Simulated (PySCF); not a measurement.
# C4H8F3N: runs on many settings

Which settings matter for C4H8F3N (`CN[C@@H](C)C(F)(F)F`), and how do bad ones show?

Programs: PySCF 2.14.0, with density-fitted response routines of our own. Each step states its level of theory. These are calculated values for one molecule in the gas phase, unless marked as measured. Atoms are numbered from 0 throughout.

## 1. The starting structure

16 atoms, charge 0, multiplicity 1; geometry from: GFN2-xTB.

Bonds of the start (Å): C0–N1 1.45, N1–C2 1.45, C2–C3 1.53, C2–C4 1.54, C4–F5 1.35, C4–F6 1.34, C4–F7 1.34, C0–H8 1.09, C0–H9 1.10, C0–H10 1.09, N1–H11 1.01, C2–H12 1.11, C3–H13 1.09, C3–H14 1.09, C3–H15 1.09.

## 2. Spin-spin couplings: B3LYP/6-31++G**

What the job is given:

```
{"job": {"kind": "j", "xc": "B3LYP", "basis": "6-31++G**", "scf": {"aux": "def2-universal-jkfit"}}, "charge": 0, "multiplicity": 1}
C      1.835655    -0.111449    -1.000366
N      0.469430     0.361539    -0.883668
C     -0.160823     0.112048     0.396808
C     -1.229991     1.158301     0.699614
C     -0.833659    -1.268649     0.361767
F     -1.452141    -1.539373     1.527432
F      0.030739    -2.275073     0.168933
F     -1.762125    -1.368791    -0.593513
H      1.852857    -1.196772    -0.927085
H      2.500727     0.302513    -0.227839
H      2.211769     0.172458    -1.980067
H      0.427925     1.351880    -1.095340
H      0.570776     0.066882     1.226024
H     -0.768354     2.136452     0.809943
H     -1.751085     0.913997     1.621538
H     -1.949299     1.192981    -0.115590
```

With the program's defaults for keys left out, this is: B3LYP/6-31++G** indirect spin-spin coupling, non-relativistic, gas phase.

On the command line:

```console
> OMP_NUM_THREADS=1 python probes_run.py task.json out
```

This one command runs all jobs of the session in turn.

Standard output:

```text
final grid: 133616 points
cycle   1  E = -511.4068365660  dE =  1.034e+00  |g| = 8.852e-01  |ddm| = 3.995e+00
cycle   2  E = -511.2465002779  dE =  1.603e-01  |g| = 1.352e+00  |ddm| = 1.923e+00
cycle   3  E = -511.5527556324  dE = -3.063e-01  |g| = 8.146e-02  |ddm| = 1.094e+00
cycle   4  E = -511.5539922258  dE = -1.237e-03  |g| = 3.616e-02  |ddm| = 2.257e-01
cycle   5  E = -511.5542948638  dE = -3.026e-04  |g| = 6.109e-03  |ddm| = 6.785e-02
cycle   6  E = -511.5543028509  dE = -7.987e-06  |g| = 2.104e-03  |ddm| = 2.412e-02
cycle   7  E = -511.5543036803  dE = -8.294e-07  |g| = 5.020e-04  |ddm| = 2.771e-03
cycle   8  E = -511.5543037269  dE = -4.661e-08  |g| = 1.071e-04  |ddm| = 1.235e-03
cycle   9  E = -511.5543037289  dE = -2.014e-09  |g| = 4.208e-05  |ddm| = 2.063e-04
cycle  10  E = -511.5543037293  dE = -3.829e-10  |g| = 7.352e-06  |ddm| = 8.222e-05
converged SCF energy = -511.5543037293

Indirect spin-spin couplings (Hz)
  i      j    bonds     total        FC       PSO       DSO        SD
  0 C    1 N    1    -10.854   -10.167    -0.050    -0.093    -0.543
  0 C    2 C    2     -0.836    -0.637    -0.224     0.025         -
  0 C    3 C    3      3.256     3.290     0.032    -0.066         -
  0 C    4 C    3     -0.130    -0.143    -0.022     0.035         -
  0 C    5 F    4     -0.213     0.032     0.012    -0.253    -0.004
  0 C    6 F    4      5.995     6.121    -0.204     0.171    -0.094
  0 C    8 H    1    155.142   153.915     0.404     0.823         -
  0 C    9 H    1    144.537   143.166     0.595     0.776         -
  0 C   10 H    1    148.299   146.990     0.582     0.727         -
  0 C   11 H    2     -1.084    -1.004     0.252    -0.331         -
  0 C   12 H    3      5.424     5.303    -0.091     0.212         -
  0 C   13 H    4     -0.238    -0.181     0.107    -0.163         -
  0 C   14 H    4      0.813     0.903     0.238    -0.328         -
  0 C   15 H    4     -0.280    -0.197     0.203    -0.286         -
  1 N    2 C    1    -13.088   -12.860     0.382    -0.130    -0.479
  1 N    3 C    2     -0.714    -0.810     0.087    -0.014     0.023
  1 N    4 C    2     -4.298    -4.456     0.193    -0.056     0.021
  1 N    5 F    3     -4.367    -4.338     0.232     0.120    -0.381
  1 N    6 F    3      1.926     1.705     0.246    -0.056     0.032
  1 N    7 F    3     -1.322    -1.855     0.585    -0.074     0.022
  1 N    8 H    2     -1.104    -0.965    -0.142     0.012    -0.009
  1 N    9 H    2      0.205     0.290    -0.176     0.071     0.020
  1 N   10 H    2     -1.320    -1.188    -0.171     0.038     0.001
  1 N   11 H    1    -79.325   -76.442    -2.280    -0.450    -0.153
  1 N   12 H    2      0.346     0.477    -0.146     0.011     0.004
  1 N   13 H    3     -0.649    -0.636    -0.016    -0.023     0.025
  1 N   14 H    3     -4.419    -4.470    -0.099     0.157    -0.008
  1 N   15 H    3     -1.326    -1.273    -0.007    -0.071     0.025
  2 C    3 C    1     49.675    49.867    -0.469     0.277         -
  2 C    4 C    1     88.376    89.062    -1.149     0.463         -
  2 C    5 F    2     31.253    33.847    -3.059     0.195     0.270
  2 C    6 F    2     22.261    23.682    -2.620     0.175     1.023
  2 C    7 F    2     22.751    23.236    -1.684     0.175     1.024
  2 C    8 H    3      0.771     0.807    -0.165     0.128         -
  2 C    9 H    3      2.653     2.625    -0.111     0.139         -
  2 C   10 H    3      9.774     9.942     0.241    -0.409         -
  2 C   11 H    2      0.514     0.546     0.054    -0.086         -
  2 C   12 H    1    161.131   159.674     0.041     1.416         -
  2 C   13 H    2     -2.441    -2.477    -0.029     0.065         -
  2 C   14 H    2     -1.909    -1.988    -0.017     0.096         -
  2 C   15 H    2     -4.142    -4.199    -0.052     0.109         -
  3 C    4 C    2     -1.534    -1.566    -0.084     0.115         -
  3 C    5 F    3      2.167     2.910    -0.812     0.125    -0.057
  3 C    6 F    3      5.687     5.145     0.527    -0.324     0.338
  3 C    7 F    3      1.683     2.238    -0.617     0.104    -0.042
  3 C    8 H    4     -0.316    -0.233     0.214    -0.297         -
  3 C    9 H    4     -0.186    -0.146     0.104    -0.144         -
  3 C   10 H    4      0.351     0.415     0.222    -0.286         -
  3 C   11 H    3      4.376     4.247    -0.154     0.284         -
  3 C   12 H    2     -2.841    -2.834     0.001    -0.007         -
  3 C   13 H    1    143.333   141.624     0.937     0.772         -
  3 C   14 H    1    147.491   145.898     0.774     0.819         -
  3 C   15 H    1    148.263   146.685     0.742     0.837         -
  4 C    5 F    1   -246.468  -227.637   -27.397     1.582     6.984
  4 C    6 F    1   -250.215  -230.149   -28.010     1.601     6.343
  4 C    7 F    1   -249.001  -224.233   -32.013     1.609     5.635
  4 C    8 H    4      0.520     0.450    -0.230     0.300         -
  4 C    9 H    4      0.531     0.514     0.052    -0.036         -
  4 C   10 H    4     -0.296    -0.258     0.141    -0.179         -
  4 C   11 H    3      8.615     8.674     0.216    -0.274         -
  4 C   12 H    2     -0.061    -0.337    -0.244     0.520         -
  4 C   13 H    3      8.386     8.386     0.224    -0.224         -
  4 C   14 H    3      1.273     1.151    -0.217     0.339         -
  4 C   15 H    3      2.052     1.931    -0.181     0.303         -
  5 F    6 F    2    120.619   111.397   -28.867     0.054    38.035
  5 F    7 F    2    105.139   100.690   -32.179     0.022    36.607
  5 F    8 H    5      0.340     0.852     0.368    -0.828    -0.051
  5 F    9 H    5     -0.317     0.042     0.434    -0.761    -0.032
  5 F   10 H    5      0.290     0.821     0.737    -1.285     0.016
  5 F   11 H    4      5.512     6.234     0.777    -1.599     0.100
  5 F   12 H    3     -1.954    -1.718    -0.261     0.518    -0.493
  5 F   13 H    4      0.299     0.874     0.611    -1.081    -0.104
  5 F   14 H    4      2.878     3.272    -1.782     1.656    -0.268
  5 F   15 H    4     -0.240    -0.079     0.340    -0.289    -0.212
  6 F    7 F    2    104.724   105.966   -37.308     0.053    36.012
  6 F    8 H    5      3.437     3.500    -2.723     2.331     0.328
  6 F    9 H    5     -0.543    -0.208    -0.122    -0.140    -0.072
  6 F   10 H    5      0.955     1.222     0.329    -0.613     0.017
  6 F   11 H    4     -0.992    -0.165     1.079    -1.748    -0.157
  6 F   12 H    3      0.118     0.036    -0.014     0.496    -0.399
  6 F   13 H    4      3.344     3.632     0.976    -1.422     0.158
  6 F   14 H    4     -2.028    -1.076     0.370    -1.270    -0.051
  6 F   15 H    4     -1.439    -0.715     0.609    -1.322    -0.011
  7 F    9 H    5      0.565     1.013     0.785    -1.151    -0.083
  7 F   10 H    5     -0.162     0.083     0.480    -0.681    -0.043
  7 F   11 H    4     -1.278    -0.478     0.251    -0.856    -0.195
  7 F   12 H    3     12.085    13.065     0.798    -1.883     0.104
  7 F   15 H    4      1.557     1.543    -1.240     1.461    -0.207
  8 H    9 H    2    -11.419   -10.940     1.664    -2.143         -
  8 H   10 H    2    -15.668   -15.118     1.754    -2.304         -
  8 H   11 H    3     12.798    13.854     2.318    -3.374         -
  8 H   12 H    4      0.774     0.601    -0.372     0.545         -
  8 H   13 H    5     -0.285     0.061     0.829    -1.175         -
  8 H   14 H    5     -0.393    -0.046     0.844    -1.191         -
  8 H   15 H    5     -0.262     0.064     0.795    -1.121         -
  9 H   10 H    2    -12.333   -11.730     1.882    -2.485         -
  9 H   11 H    3      0.795     1.048     0.609    -0.863         -
  9 H   12 H    4      0.987     0.380    -1.359     1.967         -
  9 H   14 H    5     -0.338    -0.094     0.598    -0.842         -
  9 H   15 H    5     -0.297     0.029     0.794    -1.120         -
 10 H   11 H    3      3.392     3.385     0.203    -0.195         -
 10 H   12 H    4     -0.697    -0.218     1.041    -1.519         -
 10 H   13 H    5     -0.186     0.038     0.544    -0.768         -
 10 H   14 H    5     -0.248     0.141     0.976    -1.365         -
 10 H   15 H    5     -0.290    -0.053     0.632    -0.869         -
 11 H   12 H    3     -0.872    -0.425     1.079    -1.527         -
 11 H   13 H    4      0.165    -0.449    -1.389     2.003         -
 11 H   14 H    4     -0.651    -0.194     1.059    -1.516         -
 12 H   13 H    3      4.237     4.214    -0.004     0.027         -
 12 H   14 H    3      2.334     2.256    -0.054     0.132         -
 12 H   15 H    3     11.150    11.951     1.654    -2.456         -
 13 H   14 H    2    -15.108   -14.649     1.820    -2.279         -
 13 H   15 H    2    -13.601   -13.148     1.819    -2.273         -
 14 H   15 H    2    -14.815   -14.411     1.669    -2.073         -
```

Wall time 48 s (1 thread of Arm Neoverse V1, shared host); peak memory 0.86 GiB.

This basis has no tight s functions, so the Fermi-contact terms are rough.

Beyond four bonds or across contacts, the largest of 1 Hz or more: F6–H8 3.4 Hz.

Couplings of 1 Hz or more over one to four bonds, nine at most for each number, with means over like pairs (isotopes 13C, 19F, 1H, 15N):

```
   pair  bonds  J (Hz)  Fermi contact (Hz)  dihedral (°)
  C4–F5      1  -248.6              -227.3             –
 C2–H12      1   161.1               159.7             –
  C0–H8      1   149.3               148.0             –
 C3–H13      1   146.4               144.7             –
  C2–C4      1    88.4                89.1             –
 N1–H11      1   -79.3               -76.4             –
  C2–C3      1    49.7                49.9             –
  N1–C2      1   -13.1               -12.9             –
  C0–N1      1   -10.9               -10.2             –
  F5–F6      2   110.2               106.0             –
  C2–F5      2    25.4                26.9             –
H13–H14      2   -14.5               -14.1             –
  H8–H9      2   -13.1               -12.6             –
  N1–C4      2    -4.3                -4.5             –
 C3–H12      2    -2.8                -2.8             –
 C2–H13      2    -2.8                -2.9             –
  C3–C4      2    -1.5                -1.6             –
 C0–H11      2    -1.1                -1.0             –
 C4–H11      3     8.6                 8.7           147
H12–H13      3     5.9                 6.1             –
 H8–H11      3     5.7                 6.1             –
 C0–H12      3     5.4                 5.3            28
  C2–H8      3     4.4                 4.5             –
 C3–H11      3     4.4                 4.2            28
 C4–H13      3     3.9                 3.8             –
 F5–H12      3     3.4                 3.8             –
  C0–C3      3     3.3                 3.3           152
  C0–F5      4     1.9                 2.1             –
 F5–H11      4     1.1                 1.9             –
```

Means hide unlike values in this fixed geometry: H12–H13 from 2.3 to 11.2 Hz; H8–H11 from 0.8 to 12.8 Hz; C2–H8 from 0.8 to 9.8 Hz. They hold only if the pairs exchange fast.

The spin-dipole term was solved for some atoms only; pairs without it lack that part.

Quadrupole couplings from the field gradients of the same density:

```
atom  isotope  eQq/h (MHz)     η
  N1      14N       -5.372  0.13
```

## 3. Ultraviolet spectrum: PBE0/def2-SVPD

What the job is given:

```
{"job": {"kind": "uv", "xc": "PBE0", "basis": "def2-SVPD", "nstates": 12, "ntriplets": 5, "tda": false, "scf": {"max_cycle": 73}}, "charge": 0, "multiplicity": 3}
C      1.780585    -0.108106    -0.970355
N      0.455347     0.350693    -0.857158
C     -0.155998     0.108687     0.384904
C     -1.193091     1.123552     0.678626
C     -0.808649    -1.230590     0.350914
F     -1.408577    -1.493192     1.481609
F      0.029817    -2.206821     0.163865
F     -1.709261    -1.327727    -0.575708
H      1.797271    -1.160869    -0.899272
H      2.425705     0.293438    -0.221004
H      2.145416     0.167284    -1.920665
H      0.415087     1.311324    -1.062480
H      0.553653     0.064876     1.189243
H     -0.745303     2.072358     0.785645
H     -1.698552     0.886577     1.572892
H     -1.890820     1.157192    -0.112122
```

Method: PBE0/def2-SVPD.

Standard output:

```text
NotImplementedError: this response code serves closed shells only; the SCF ended at -510.40490247 Eh with <S^2> = 2.0043
```

It took 43 s on 1 thread of Arm Neoverse V1, shared host; peak memory 0.84 GiB.

**What went wrong.** The input makes an open shell, and this response code serves closed shells alone. Besides, the multiplicity was changed and the coordinates were scaled in this input. Cure: restore the closed-shell charge and spin, or use an unrestricted response code, and undo the other change.

## 4. Shielding tensors: PBE0/pcSseg-1

What the job is given:

```
{"job": {"kind": "nmr", "xc": "PBE0", "basis": "pcSseg-1", "pop": true, "scf": {"aux": "def2-qzvpp-jkfit"}}, "charge": 0, "multiplicity": 1}
C      1.835655    -0.111449    -1.000366
N      0.469430     0.361539    -0.883668
C     -0.160823     0.112048     0.396808
C     -1.229991     1.158301     0.699614
C     -0.833659    -1.268649     0.361767
F     -1.452141    -1.539373     1.527432
F      0.030739    -2.275073     0.168933
F     -1.762125    -1.368791    -0.593513
H      1.852857    -1.196772    -0.927085
H      2.500727     0.302513    -0.227839
H      2.211769     0.172458    -1.980067
H      0.427925     1.351880    -1.095340
H      0.570776     0.066882     1.226024
H     -0.768354     2.136452     0.809943
H     -1.751085     0.913997     1.621538
H     -1.949299     1.192981    -0.115590
```

Method: GIAO PBE0/pcSseg-1 NMR shielding, non-relativistic, gas phase.

Standard output:

```text
final grid: 133616 points
cycle   1  E = -510.8132401996  dE =  1.054e+00  |g| = 8.898e-01  |ddm| = 3.342e+00
cycle   2  E = -510.6965404518  dE =  1.167e-01  |g| = 1.280e+00  |ddm| = 1.133e+00
cycle   3  E = -510.9503824093  dE = -2.538e-01  |g| = 6.892e-02  |ddm| = 6.638e-01
cycle   4  E = -510.9511678484  dE = -7.854e-04  |g| = 3.387e-02  |ddm| = 7.807e-02
cycle   5  E = -510.9514233841  dE = -2.555e-04  |g| = 5.696e-03  |ddm| = 2.849e-02
cycle   6  E = -510.9514301323  dE = -6.748e-06  |g| = 1.650e-03  |ddm| = 6.123e-03
cycle   7  E = -510.9514306417  dE = -5.094e-07  |g| = 4.339e-04  |ddm| = 1.315e-03
cycle   8  E = -510.9514306766  dE = -3.490e-08  |g| = 1.003e-04  |ddm| = 4.312e-04
cycle   9  E = -510.9514306784  dE = -1.788e-09  |g| = 3.709e-05  |ddm| = 1.050e-04
cycle  10  E = -510.9514306787  dE = -3.046e-10  |g| = 5.294e-06  |ddm| = 3.168e-05
converged SCF energy = -510.9514306787

GIAO shielding tensors (ppm)
atom      isotropic    diamagn.    paramagn.     s11        s22        s33       span
  0 C      147.734     244.745     -97.011    120.346    137.718    185.138     64.792
  1 N      219.814     319.828    -100.014    167.877    234.998    256.567     88.689
  2 C      124.401     247.899    -123.498    104.921    122.654    145.629     40.708
  3 C      169.491     247.112     -77.621    150.399    168.154    189.919     39.520
  4 C       50.527     243.587    -193.061     42.751     51.706     57.123     14.372
  5 F      259.903     472.782    -212.879    172.925    260.767    346.016    173.091
  6 F      260.638     474.641    -214.003    180.831    258.024    343.060    162.229
  7 F      276.094     473.585    -197.491    191.864    287.052    349.365    157.501
  8 H       28.705      29.706      -1.001     23.295     28.876     33.943     10.648
  9 H       29.230      29.365      -0.136     24.611     27.106     35.971     11.361
 10 H       28.990      28.342       0.649     24.444     26.353     36.173     11.729
 11 H       31.617      34.560      -2.944     21.569     32.587     40.694     19.125
 12 H       28.842      32.137      -3.296     27.120     27.658     31.747      4.627
 13 H       30.844      30.099       0.745     26.425     28.502     37.603     11.179
 14 H       30.152      28.975       1.177     24.804     28.956     36.695     11.890
 15 H       30.290      29.846       0.444     26.560     28.829     35.482      8.921
```

It took 27 s on 1 thread of Arm Neoverse V1, shared host; peak memory 0.74 GiB.

Shifts follow as δ = σ(reference) − σ, with reference shieldings (ppm) from runs at the same level and on the same kind of geometry: 1H TMS 31.72, 13C TMS 186.9, 19F CFCl3 170.9, 15N NH3 267.7. The references are single molecules in the gas phase, so shifts against H2O, NH3, PH3, H3PO4 or CFCl3 are not on the usual liquid scales and can be off by tens of ppm. Atoms listed in one row are averaged.

```
        atoms                              environment  σ (ppm)  δ (ppm)  δ scaled to CDCl3
           C4                               CF3 carbon     50.5    136.4              131.2
           C2                       sp3 CH bonded to N    124.4     62.5               59.1
           C0                methyl carbon bonded to N    147.7     39.2               36.3
           C3                            methyl carbon    169.5     17.4               15.1
          H12        hydrogen on an sp3 CH bonded to N    28.84     2.88               2.82
  H8, H9, H10  hydrogen on a methyl carbon bonded to N    28.97     2.74               2.69
H13, H14, H15              hydrogen on a methyl carbon    30.43     1.29               1.32
          H11            hydrogen on an amine nitrogen    31.62     0.10                  –
           N1                           amine nitrogen    219.8     47.9                  –
   F5, F6, F7                  fluorine of a CF3 group    265.5    -94.6                  –
```

The scaled column applies a straight-line fit of computed shieldings to shifts measured in CDCl3; 19F shifts take a fit of their own (root-mean-square error 0.16 ppm for H, 1.9 ppm for C).

The run also stored atomic charges by several schemes (e):

```
     atoms  Mulliken    IAO  Hirshfeld  ESP fit
        C0     -0.12  -0.31      -0.08    -0.05
        N1     -0.47  -0.41      -0.17    -0.70
        C2     -0.25  -0.04       0.00     0.24
        C3     -0.24  -0.43      -0.12    -0.58
        C4      0.86   0.80       0.26     0.37
F5, F6, F7     -0.27  -0.29      -0.09    -0.15
```

Mayer bond orders: C0–N1 0.98, N1–C2 1.01, C2–C3 1.03, C2–C4 0.94, C4–F5 0.98, C4–F6 0.99, C4–F7 1.01.

Orbitals, density, ELF and potential are computed afterwards from the orbital file.

Frontier orbitals at PBE0/pcSseg-1, with the share of their density that lies nearest to each atom:

```
orbital  energy (eV)                                      lies on
   HOMO        -6.94              N1 63 %; H9, H11 about 8 % each
   LUMO         1.24  H11 24 %; H13 17 %; H9, H12 about 11 % each
```

ELF in a plane through or near 7 of the atoms.

Values, 10 rows by 14 columns:
```
0.00 0.00 0.00 0.00 0.00 0.00 0.00 0.00 0.00 0.00 0.00 0.00 0.00 0.00
0.00 0.00 0.00 0.00 0.00 0.00 0.03 0.08 0.00 0.00 0.00 0.00 0.00 0.00
0.00 0.00 0.00 0.00 0.00 0.14 0.72 0.85 0.06 0.45 0.19 0.00 0.00 0.00
0.00 0.00 0.00 0.76 0.95 0.06 0.84 0.79 0.41 0.79 0.64 0.05 0.00 0.00
0.00 0.00 0.02 0.73 1.00 0.52 0.03 0.88 0.82 0.16 0.10 0.00 0.00 0.00
0.00 0.00 0.20 0.65 0.30 0.79 0.71 0.35 0.87 0.59 0.93 0.49 0.00 0.00
0.00 0.00 0.08 0.32 0.29 0.24 0.60 0.13 0.59 0.28 0.75 0.29 0.00 0.00
0.00 0.00 0.00 0.01 0.00 0.04 0.16 0.11 0.99 0.95 0.06 0.00 0.00 0.00
0.00 0.00 0.00 0.00 0.00 0.00 0.00 0.01 0.37 0.22 0.00 0.00 0.00 0.00
0.00 0.00 0.00 0.00 0.00 0.00 0.00 0.00 0.00 0.00 0.00 0.00 0.00 0.00
```
The map spans 10.9 Å across and 9.7 Å up, centred on the molecule. Atoms in the plane (x, y in Å): C0 (-2.1, -0.1), C2 (0.3, -0.1), C3 (1.5, -1.0), C4 (0.8, 1.4), F6 (-0.2, 2.3), H8 (-2.2, 1.0), H13 (1.3, -2.0).

log10 of the density (e/Å³) in the same plane.

Ten even steps from ' ' (-4.0) to '@' (2.4):
```
                                                        
                          ....                          
                    ..::::----::..                      
                  ..--====++====--------::..            
              ....::--++******++========--::..          
          ..::::----==**##@@##**++++**++====::          
        ..::----======++**##********##**++==::          
      ..::--==++**++======++**##******++====::          
      ..::--++++****++====++******++++====--::          
    ..::--==++******++++++********++======--::..        
    ..::--==++**%%##********##******++++++==--::        
    ..::--==++++**++++******++****####**++==--::..      
    ....::--========++++++++++++**##****++==--::..      
        ..::--------==========++****++++==--::..        
          ..::::::::----------==++++++==--::::..        
                    ......::----======--::....          
                          ..::::::--::::....            
                              ........                  
                                                        
                                                        
```
The map spans 10.9 Å across and 9.7 Å up, centred on the molecule. Atoms in the plane (x, y in Å): C0 (-2.1, -0.1), C2 (0.3, -0.1), C3 (1.5, -1.0), C4 (0.8, 1.4), F6 (-0.2, 2.3), H8 (-2.2, 1.0), H13 (1.3, -2.0).

On the surface of density 0.002 e/bohr³ the electrostatic potential runs from -1.46 V near N1 to 1.54 V near H11.

(Continued in part 2 of 2.)
